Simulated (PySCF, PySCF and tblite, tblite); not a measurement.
# C₅H₇N₃S: a path driven as rotation about a bond, and NMR exchange

Aim: the barrier and rate of rotation about a bond in C₅H₇N₃S (`C=NCc1sncc1N`), and what it does to NMR lines.

Computed with tblite 0.8.0 (tight binding) and PySCF 2.14.0 (DFT, with response routines of our own); each step states its level. Atoms count from 0 throughout.

## 1. The molecule as given

16 atoms, charge 0, multiplicity 1; geometry from: force field or distance geometry start.

Bonds of the start (Å): C0–H10 1.10, C0–H9 1.10, C0–N1 1.30, C2–C3 1.51, C2–H11 1.09, C2–H12 1.10, C3–C7 1.37, C3–S4 1.73, C6–C7 1.43, C6–H13 1.08, C7–N8 1.35, N1–C2 1.48, N5–C6 1.34, N8–H14 1.02, N8–H15 1.02, S4–N5 1.67.

## 2. GFN2-xTB relaxation, start minimum

What the job is given:

```
{"job": {"xc": "GFN2-xTB", "basis": "xTB", "kind": "relax"}, "charge": 0, "multiplicity": 1}
C      2.916300     0.399700    -0.098000
N      1.620500     0.402800    -0.200600
C      1.011900    -0.710000     0.567500
C     -0.473500    -0.733300     0.322900
S     -1.323700    -2.235300     0.362900
N     -2.834200    -1.594700     0.078400
C     -2.704100    -0.269600    -0.025400
C     -1.386300     0.268500     0.114900
N     -1.062400     1.572000     0.028900
H      3.478300    -0.338200     0.491300
H      3.488300     1.176400    -0.620000
H      1.451100    -1.663300     0.263900
H      1.177300    -0.564400     1.647700
H     -3.604200     0.294300    -0.199400
H     -0.082200     1.785300    -0.151400
H     -1.680700     2.218800    -0.455200
```

The run is started by

```
$ OMP_NUM_THREADS=1 python ens_run.py task.json out
```

One launch serves the whole session.

Standard output:

```text
step      E/eV     max force
  0    -713.66507    3.474
  1    -713.81623    2.884
  2    -713.88629    0.635
  3    -713.90285    0.357
  4    -713.91223    0.256
  5    -713.91840    0.227
  6    -713.92284    0.148
  7    -713.92624    0.131
  8    -713.92905    0.145
  9    -713.93163    0.174
 10    -713.93413    0.134
 11    -713.93679    0.124
 12    -713.93960    0.129
 13    -713.94228    0.161
 14    -713.94459    0.152
 15    -713.94656    0.112
 16    -713.94815    0.110
 17    -713.94929    0.104
 18    -713.95021    0.078
 19    -713.95120    0.075
 20    -713.95241    0.100
 21    -713.95385    0.113
 22    -713.95529    0.097
 23    -713.95671    0.107
 24    -713.95826    0.121
 25    -713.96001    0.123
 26    -713.96223    0.162
 27    -713.96491    0.165
 28    -713.96764    0.128
 29    -713.97003    0.096
 30    -713.97172    0.083
 31    -713.97281    0.074
 32    -713.97382    0.074
 33    -713.97501    0.093
 34    -713.97629    0.082
 35    -713.97763    0.116
 36    -713.97896    0.338
 37    -713.98101    0.204
 38    -713.98482    0.084
 39    -713.98728    0.102
 40    -713.98880    0.103
 41    -713.99055    0.110
 42    -713.99311    0.120
 43    -713.99479    0.131
 44    -713.99652    0.208
 45    -713.99813    0.090
 46    -713.99998    0.086
 47    -714.00168    0.155
 48    -714.00432    0.220
 49    -714.00685    0.208
 50    -714.00958    0.172
 51    -714.01237    0.110
 52    -714.01471    0.203
 53    -714.01575    0.302
 54    -714.01795    0.080
 55    -714.01896    0.094
 56    -714.01963    0.106
 57    -714.02003    0.072
 58    -714.02051    0.051
 59    -714.02095    0.048
 60    -714.02136    0.061
 61    -714.02182    0.066
 62    -714.02241    0.060
 63    -714.02305    0.049
 64    -714.02348    0.083
 65    -714.02378    0.036
 66    -714.02392    0.026
 67    -714.02407    0.028
 68    -714.02421    0.029
 69    -714.02448    0.048
 70    -714.02481    0.058
 71    -714.02528    0.052
 72    -714.02577    0.044
 73    -714.02614    0.045
 74    -714.02636    0.037
 75    -714.02652    0.036
 76    -714.02667    0.030
 77    -714.02684    0.034
 78    -714.02708    0.045
 79    -714.02743    0.060
 80    -714.02797    0.073
 81    -714.02877    0.073
 82    -714.02971    0.078
 83    -714.03051    0.167
 84    -714.03109    0.111
 85    -714.03169    0.130
 86    -714.03224    0.062
 87    -714.03283    0.054
 88    -714.03330    0.056
 89    -714.03375    0.050
 90    -714.03414    0.055
 91    -714.03452    0.044
 92    -714.03477    0.034
 93    -714.03495    0.034
 94    -714.03514    0.039
 95    -714.03539    0.046
 96    -714.03565    0.042
 97    -714.03590    0.028
 98    -714.03610    0.026
 99    -714.03630    0.027
100    -714.03650    0.027
101    -714.03669    0.025
102    -714.03686    0.023
103    -714.03699    0.022
104    -714.03708    0.022
105    -714.03714    0.020
106    -714.03719    0.021
107    -714.03724    0.014
108    -714.03728    0.016
109    -714.03731    0.012
110    -714.03733    0.009
111    -714.03735    0.008
112    -714.03736    0.006
113    -714.03736    0.005
114    -714.03737    0.004
115    -714.03737    0.004
116    -714.03737    0.004
117    -714.03738    0.004
118    -714.03738    0.004
119    -714.03738    0.004
120    -714.03738    0.005
121    -714.03739    0.004
122    -714.03739    0.004
123    -714.03739    0.004
124    -714.03739    0.004
125    -714.03740    0.003
126    -714.03740    0.003
```

Relaxing gained 0.372 eV and moved the atoms by 0.48 Å on average (rms).

## 3. Relaxed scan, rotation

What the job is given:

```
{"job": {"xc": "GFN2-xTB", "basis": "xTB", "coordinate": [["t", [6, 7, 8, 14], 0.25], ["t", [6, 7, 8, 15], 0.25], ["t", [3, 7, 8, 14], 0.25], ["t", [3, 7, 8, 15], 0.25]], "kind": "drive"}, "charge": 0, "multiplicity": 1}
C      2.691682     0.239416    -0.422606
N      1.641913     0.475664     0.213850
C      0.990036    -0.571484     0.954037
C     -0.408913    -0.723845     0.450863
S     -1.149534    -2.255523     0.158571
N     -2.560599    -1.610828    -0.337378
C     -2.520704    -0.306609    -0.302256
C     -1.307240     0.275555     0.142991
N     -1.084844     1.624347     0.324714
H      3.188798    -0.735821    -0.454940
H      3.150306     1.045652    -0.976434
H      1.520082    -1.534720     0.893434
H      0.966030    -0.246307     2.002699
H     -3.393444     0.246078    -0.605651
H     -0.101940     1.860258     0.359428
H     -1.629228     2.227112    -0.273006
```

Standard output:

```text
point  coordinate     E/eV
  0     11.400     -714.01179
  1     26.200     -713.95279
  2     41.000     -713.86285
  3     56.200     -713.79263
  4     71.300     -713.72252
  5     86.600     -713.67642
  6    102.000     -713.67116
  7    117.200     -713.70078
  8    132.500     -713.76086
  9    147.400     -713.82996
 10    162.400     -713.89536
 11    177.100     -713.93638
```

The highest point is number 6, 7.9 kcal/mol above the first.

## 4. Nudged elastic band, leg 1

Changed since step 3:

```diff
@@ -1,2 +1,2 @@
-{"job": {"xc": "GFN2-xTB", "basis": "xTB", "coordinate": [["t", [6, 7, 8, 14], 0.25], ["t", [6, 7, 8, 15], 0.25], ["t", [3, 7, 8, 14], 0.25], ["t", [3, 7, 8, 15], 0.25]], "kind": "drive"}, "charge": 0, "multiplicity": 1}
+{"job": {"xc": "GFN2-xTB", "basis": "xTB", "kind": "neb"}, "charge": 0, "multiplicity": 1}
 C      2.691682     0.239416    -0.422606
```

Standard output:

```text
image   E - E0 / eV
  0       0.0000
  1       0.0372
  2       0.1780
  3       0.3617
  4       0.0932
  5       0.0605
  6       0.0397
```

The highest point is number 3, 8.3 kcal/mol above the first.

## 5. Saddle search, leg 1

What the job is given:

```
{"job": {"xc": "GFN2-xTB", "basis": "xTB", "kind": "saddle"}, "charge": 0, "multiplicity": 1}
C      2.929484    -0.344283    -0.614078
N      1.901874     0.274230    -0.267118
C      1.055994    -0.244991     0.774805
C     -0.294578    -0.507915     0.198876
S     -0.737554    -2.022608    -0.487110
N     -2.216593    -1.517527    -0.954283
C     -2.407595    -0.268732    -0.628168
C     -1.338417     0.374827     0.042295
N     -1.289584     1.713240     0.495058
H      3.271902    -1.286085    -0.167472
H      3.534672     0.073343    -1.405258
H      1.461941    -1.161461     1.234469
H      0.960871     0.543947     1.526773
H     -3.347877     0.192282    -0.882431
H     -1.654556     2.342489    -0.211396
H     -1.829984     1.839242     1.345038
```

Standard output:

```text
step      E/eV     max force
  0    -713.67575   0.0517
  1    -713.67352   0.1670
  2    -713.67378   0.0373
  3    -713.67358   0.0860
  4    -713.67335   0.0270
  5    -713.67327   0.0275
  6    -713.67460   0.0245
  7    -713.67712   0.0289
  8    -713.67950   0.0522
  9    -713.68173   0.0797
 10    -713.68394   0.0327
 11    -713.68649   0.0415
 12    -713.68835   0.0910
 13    -713.68746   0.0092
 14    -713.68857   0.0249
 15    -713.68793   0.0051
 16    -713.68855   0.0054
 17    -713.68935   0.0171
 18    -713.69006   0.0236
 19    -713.69070   0.0182
 20    -713.69142   0.0255
 21    -713.69201   0.0215
 22    -713.69239   0.0571
 23    -713.69227   0.0067
 24    -713.69250   0.0187
 25    -713.69265   0.0175
 26    -713.69271   0.0058
 27    -713.69271   0.0017
lowest wavenumbers (cm-1): -265.2 29.8 60.1 137.6 202.6 222.7
```

Point group C1; 1 imaginary mode, 265i cm⁻¹, carried by H15, H14. Steps downhill from it reached both ends.

## 6. Saddle search, other pyramid

What the job is given:

```
{"job": {"xc": "GFN2-xTB", "basis": "xTB", "kind": "saddle"}, "charge": 0, "multiplicity": 1}
C      3.074621    -0.657559    -0.515902
N      2.063323     0.075657    -0.545915
C      1.098577     0.024291     0.514992
C     -0.243601    -0.323733    -0.031584
S     -0.551628    -1.743302    -0.953357
N     -2.136533    -1.411147    -1.157186
C     -2.459831    -0.289704    -0.574509
C     -1.412168     0.390235     0.092796
N     -1.484470     1.616870     0.801334
H      3.307567    -1.362366     0.291867
H      3.777150    -0.596897    -1.333506
H      1.381479    -0.691863     1.308121
H      1.017962     1.027834     0.945945
H     -3.481200     0.048411    -0.635641
H     -1.169049     1.493547     1.758427
H     -0.890507     2.317806     0.368976
```

Standard output:

```text
step      E/eV     max force
  0    -713.63004   0.4483
  1    -713.66365   0.1975
  2    -713.67530   0.1900
  3    -713.67876   0.1901
  4    -713.67994   0.5274
  5    -713.68025   0.2298
  6    -713.68216   0.1094
  7    -713.68420   0.0847
  8    -713.68741   0.0403
  9    -713.69119   0.1568
 10    -713.68933   0.0389
 11    -713.69183   0.0179
 12    -713.69528   0.0555
 13    -713.69326   0.0103
 14    -713.69526   0.0156
 15    -713.69731   0.0229
 16    -713.69940   0.0122
 17    -713.70229   0.0299
 18    -713.70525   0.0401
 19    -713.70825   0.0344
 20    -713.71234   0.0438
 21    -713.71664   0.0375
 22    -713.72117   0.0754
 23    -713.71864   0.0104
 24    -713.72130   0.0186
 25    -713.72394   0.0266
 26    -713.72659   0.0130
 27    -713.73005   0.0403
 28    -713.72803   0.0098
 29    -713.73001   0.0137
 30    -713.73194   0.0147
 31    -713.73383   0.0098
 32    -713.73632   0.0244
 33    -713.73867   0.0295
 34    -713.74084   0.0286
 35    -713.74338   0.0491
 36    -713.74556   0.0284
 37    -713.74687   0.0724
 38    -713.74636   0.0065
 39    -713.74714   0.0199
 40    -713.74672   0.0041
lowest wavenumbers (cm-1): -307.0 36.1 70.0 144.3 193.5 247.5
```

Point group C1; 1 imaginary mode, 307i cm⁻¹, carried by H15, H14. Steps downhill from it reached both ends.

## 7. Shieldings, start: PBE0/pcSseg-1 in water

What the job is given:

```
{"job": {"kind": "nmr", "xc": "PBE0", "basis": "pcSseg-1", "solvent": "water", "pop": false}, "charge": 0, "multiplicity": 1}
C      2.691682     0.239416    -0.422606
N      1.641913     0.475664     0.213850
C      0.990036    -0.571484     0.954037
C     -0.408913    -0.723845     0.450863
S     -1.149534    -2.255523     0.158571
N     -2.560599    -1.610828    -0.337378
C     -2.520704    -0.306609    -0.302256
C     -1.307240     0.275555     0.142991
N     -1.084844     1.624347     0.324714
H      3.188798    -0.735821    -0.454940
H      3.150306     1.045652    -0.976434
H      1.520082    -1.534720     0.893434
H      0.966030    -0.246307     2.002699
H     -3.393444     0.246078    -0.605651
H     -0.101940     1.860258     0.359428
H     -1.629228     2.227112    -0.273006
```

Standard output:

```text
coarse grid: 14584 points
cycle   1  E = -756.4598023812  dE =  1.684e+00  |g| = 3.833e-01  |ddm| = 4.033e+00
cycle   2  E = -756.4450767461  dE =  1.473e-02  |g| = 4.769e-01  |ddm| = 8.147e-01
cycle   3  E = -756.4928325044  dE = -4.776e-02  |g| = 9.322e-02  |ddm| = 4.561e-01
cycle   4  E = -756.4943635432  dE = -1.531e-03  |g| = 4.307e-02  |ddm| = 9.707e-02
cycle   5  E = -756.4947786302  dE = -4.151e-04  |g| = 1.073e-02  |ddm| = 4.656e-02
cycle   6  E = -756.4947994337  dE = -2.080e-05  |g| = 5.674e-03  |ddm| = 1.376e-02
cycle   7  E = -756.4948062901  dE = -6.856e-06  |g| = 1.254e-03  |ddm| = 4.503e-03
final grid: 138368 points
cycle   8  E = -756.5449114278  dE = -3.374e-05  |g| = 9.701e-03  |ddm| = 3.712e-02
cycle   9  E = -756.5448954015  dE =  1.603e-05  |g| = 1.270e-02  |ddm| = 2.176e-02
cycle  10  E = -756.5449335781  dE = -3.818e-05  |g| = 1.342e-03  |ddm| = 1.302e-02
cycle  11  E = -756.5449340051  dE = -4.270e-07  |g| = 3.986e-04  |ddm| = 1.520e-03
cycle  12  E = -756.5449340387  dE = -3.355e-08  |g| = 1.545e-04  |ddm| = 4.859e-04
cycle  13  E = -756.5449340440  dE = -5.324e-09  |g| = 4.938e-05  |ddm| = 1.541e-04
cycle  14  E = -756.5449340445  dE = -4.827e-10  |g| = 1.474e-05  |ddm| = 4.440e-05
converged SCF energy = -756.5449340445

GIAO shielding tensors (ppm)
atom      isotropic    diamagn.    paramagn.     s11        s22        s33       span
  0 C       24.350     252.710    -228.359    -72.468     27.073    118.445    190.913
  1 N     -112.718     330.958    -443.676   -458.238   -154.326    274.410    732.648
  2 C      125.086     242.818    -117.732    104.093    112.479    158.685     54.593
  3 C       42.942     263.659    -220.717    -13.337     17.539    124.625    137.962
  4 S      145.292    1058.418    -913.126    -64.641    194.832    305.685    370.326
  5 N      -50.724     335.823    -386.547   -275.042   -112.896    235.766    510.809
  6 C       31.427     251.232    -219.805    -40.005     24.305    109.981    149.986
  7 C       37.913     248.895    -210.982    -27.361     18.025    123.074    150.434
  8 N      203.336     322.220    -118.884    169.492    205.819    234.698     65.206
  9 H       23.719      29.259      -5.539     20.877     23.542     26.739      5.862
 10 H       24.202      29.424      -5.222     22.357     23.473     26.775      4.418
 11 H       27.015      30.390      -3.375     22.108     28.293     30.644      8.536
 12 H       26.109      28.248      -2.139     23.931     24.353     30.042      6.111
 13 H       23.577      28.833      -5.256     20.024     24.817     25.889      5.865
 14 H       25.894      33.694      -7.801     16.247     26.250     35.183     18.936
 15 H       27.573      31.364      -3.791     20.435     25.444     36.842     16.407
```

It took 46 s on 1 thread of Arm Neoverse N1, shared host; peak memory 0.96 GiB.

This run: HOMO -6.06 eV, LUMO -0.78 eV; dipole 4.93 D.

## 8. Shieldings: PBE0/pcSseg-1 in water

What the job is given:

```
{"job": {"kind": "nmr", "xc": "PBE0", "basis": "pcSseg-1", "solvent": "water", "pop": false}, "charge": 0, "multiplicity": 1}
C      2.803400     0.020313    -0.546315
N      1.772710     0.408542     0.044757
C      1.031674    -0.503247     0.875794
C     -0.340084    -0.657658     0.303772
S     -1.040198    -2.181920    -0.073335
N     -2.426095    -1.534866    -0.643226
C     -2.399053    -0.232424    -0.577136
C     -1.223827     0.342368    -0.041444
N     -1.026472     1.735123     0.100380
H      3.218855    -0.990032    -0.466234
H      3.329284     0.722380    -1.176074
H      1.513895    -1.488022     0.972652
H      0.961193    -0.041698     1.869616
H     -3.249154     0.327802    -0.922438
H     -0.809027     1.963763     1.066694
H     -0.225407     2.027655    -0.452606
```

Standard output:

```text
coarse grid: 14584 points
cycle   1  E = -756.4487047578  dE =  1.649e+00  |g| = 4.047e-01  |ddm| = 4.004e+00
cycle   2  E = -756.4316640467  dE =  1.704e-02  |g| = 5.030e-01  |ddm| = 9.419e-01
cycle   3  E = -756.4853852731  dE = -5.372e-02  |g| = 9.515e-02  |ddm| = 5.182e-01
cycle   4  E = -756.4869733289  dE = -1.588e-03  |g| = 4.298e-02  |ddm| = 9.475e-02
cycle   5  E = -756.4873750907  dE = -4.018e-04  |g| = 1.026e-02  |ddm| = 4.515e-02
cycle   6  E = -756.4873933856  dE = -1.829e-05  |g| = 5.726e-03  |ddm| = 1.388e-02
cycle   7  E = -756.4874005596  dE = -7.174e-06  |g| = 1.178e-03  |ddm| = 4.806e-03
final grid: 138368 points
cycle   8  E = -756.5367435511  dE = -3.289e-05  |g| = 9.650e-03  |ddm| = 3.824e-02
cycle   9  E = -756.5367274132  dE =  1.614e-05  |g| = 1.267e-02  |ddm| = 2.223e-02
cycle  10  E = -756.5367657368  dE = -3.832e-05  |g| = 1.154e-03  |ddm| = 1.315e-02
cycle  11  E = -756.5367660425  dE = -3.057e-07  |g| = 3.324e-04  |ddm| = 1.199e-03
cycle  12  E = -756.5367660630  dE = -2.048e-08  |g| = 1.529e-04  |ddm| = 4.044e-04
cycle  13  E = -756.5367660684  dE = -5.325e-09  |g| = 4.269e-05  |ddm| = 1.585e-04
cycle  14  E = -756.5367660687  dE = -3.570e-10  |g| = 1.494e-05  |ddm| = 4.335e-05
converged SCF energy = -756.5367660687

GIAO shielding tensors (ppm)
atom      isotropic    diamagn.    paramagn.     s11        s22        s33       span
  0 C       23.715     253.047    -229.332    -74.525     28.024    117.647    192.172
  1 N     -119.360     330.556    -449.916   -475.781   -151.031    268.731    744.512
  2 C      125.201     243.592    -118.391    103.947    111.435    160.222     56.275
  3 C       12.750     266.133    -253.383    -68.727    -20.060    127.036    195.763
  4 S      129.138    1058.927    -929.789    -56.344    199.279    244.479    300.823
  5 N      -47.955     335.587    -383.542   -280.196   -103.378    239.709    519.905
  6 C       20.333     250.764    -230.431    -58.401     11.155    108.245    166.646
  7 C       38.110     249.208    -211.098    -32.334     35.218    111.448    143.782
  8 N      233.244     320.963     -87.719    184.149    239.325    276.257     92.108
  9 H       23.749      29.360      -5.610     20.674     23.698     26.877      6.204
 10 H       24.226      29.273      -5.047     22.348     23.635     26.695      4.347
 11 H       26.998      30.784      -3.787     22.130     28.394     30.469      8.339
 12 H       25.934      29.046      -3.112     23.476     24.719     29.606      6.131
 13 H       23.256      28.861      -5.604     20.277     24.099     25.393      5.116
 14 H       28.798      32.465      -3.667     22.535     25.721     38.138     15.604
 15 H       28.732      33.164      -4.433     21.593     25.793     38.809     17.215
```

Wall time 46 s (1 thread of Arm Neoverse N1, shared host); peak memory 1 GiB.

In short: HOMO -7.15 eV, LUMO -0.96 eV; dipole 5.59 D.

## 9. Shieldings, end: PBE0/pcSseg-1 in water

What the job is given:

```
{"job": {"kind": "nmr", "xc": "PBE0", "basis": "pcSseg-1", "solvent": "water", "pop": false}, "charge": 0, "multiplicity": 1}
C      2.696570     0.349417    -0.157955
N      1.630655     0.477814     0.482854
C      0.940765    -0.679048     0.977544
C     -0.453009    -0.736625     0.434475
S     -1.350858    -2.216252     0.426347
N     -2.696314    -1.536194    -0.191620
C     -2.519100    -0.263292    -0.410002
C     -1.245935     0.268935    -0.073662
N     -0.858888     1.567633    -0.320213
H      3.174884    -0.611569    -0.374691
H      3.189455     1.239313    -0.520498
H      1.467770    -1.620699     0.748148
H      0.893110    -0.571988     2.070692
H     -3.331293     0.310388    -0.822855
H     -1.591222     2.256837    -0.259766
H      0.013962     1.823241     0.120662
```

Standard output:

```text
coarse grid: 14584 points
cycle   1  E = -756.4577589747  dE =  1.687e+00  |g| = 3.843e-01  |ddm| = 4.038e+00
cycle   2  E = -756.4419593265  dE =  1.580e-02  |g| = 4.825e-01  |ddm| = 8.096e-01
cycle   3  E = -756.4906754484  dE = -4.872e-02  |g| = 9.513e-02  |ddm| = 4.592e-01
cycle   4  E = -756.4922866776  dE = -1.611e-03  |g| = 4.390e-02  |ddm| = 1.006e-01
cycle   5  E = -756.4927212117  dE = -4.345e-04  |g| = 1.084e-02  |ddm| = 4.751e-02
cycle   6  E = -756.4927424219  dE = -2.121e-05  |g| = 5.702e-03  |ddm| = 1.367e-02
cycle   7  E = -756.4927493288  dE = -6.907e-06  |g| = 1.207e-03  |ddm| = 4.453e-03
final grid: 138368 points
cycle   8  E = -756.5426998012  dE = -3.452e-05  |g| = 9.596e-03  |ddm| = 3.592e-02
cycle   9  E = -756.5426851857  dE =  1.462e-05  |g| = 1.240e-02  |ddm| = 2.122e-02
cycle  10  E = -756.5427214683  dE = -3.628e-05  |g| = 1.242e-03  |ddm| = 1.264e-02
cycle  11  E = -756.5427218294  dE = -3.611e-07  |g| = 3.983e-04  |ddm| = 1.434e-03
cycle  12  E = -756.5427218628  dE = -3.348e-08  |g| = 1.505e-04  |ddm| = 4.676e-04
cycle  13  E = -756.5427218679  dE = -5.067e-09  |g| = 4.837e-05  |ddm| = 1.551e-04
cycle  14  E = -756.5427218684  dE = -4.547e-10  |g| = 1.562e-05  |ddm| = 4.495e-05
converged SCF energy = -756.5427218684

GIAO shielding tensors (ppm)
atom      isotropic    diamagn.    paramagn.     s11        s22        s33       span
  0 C       22.845     253.137    -230.292    -74.632     24.944    118.222    192.854
  1 N     -112.529     330.342    -442.871   -461.239   -145.948    269.600    730.839
  2 C      122.813     241.987    -119.175    103.697    112.226    152.514     48.817
  3 C       44.185     262.767    -218.582    -13.564     21.422    124.697    138.261
  4 S      146.297    1058.166    -911.870    -57.740    187.312    309.318    367.057
  5 N      -51.282     335.879    -387.161   -274.619   -117.008    237.781    512.400
  6 C       30.513     251.446    -220.933    -41.520     24.568    108.491    150.011
  7 C       38.759     247.426    -208.666    -23.560     19.464    120.374    143.934
  8 N      205.573     322.385    -116.812    173.376    204.458    238.884     65.508
  9 H       23.634      29.297      -5.663     20.912     23.519     26.471      5.559
 10 H       24.076      29.328      -5.252     22.490     23.099     26.640      4.151
 11 H       26.778      29.931      -3.154     21.921     27.972     30.440      8.519
 12 H       25.878      27.721      -1.843     22.622     25.009     30.001      7.379
 13 H       23.679      28.831      -5.152     20.259     24.820     25.958      5.699
 14 H       27.777      30.896      -3.118     20.740     25.581     37.011     16.271
 15 H       25.686      33.632      -7.946     15.455     26.205     35.396     19.941
```

It took 45 s on 1 thread of Arm Neoverse N1, shared host; peak memory 1 GiB.

This run: HOMO -5.99 eV, LUMO -0.72 eV; dipole 4.84 D.

(Part 1 of 2 ends here.)
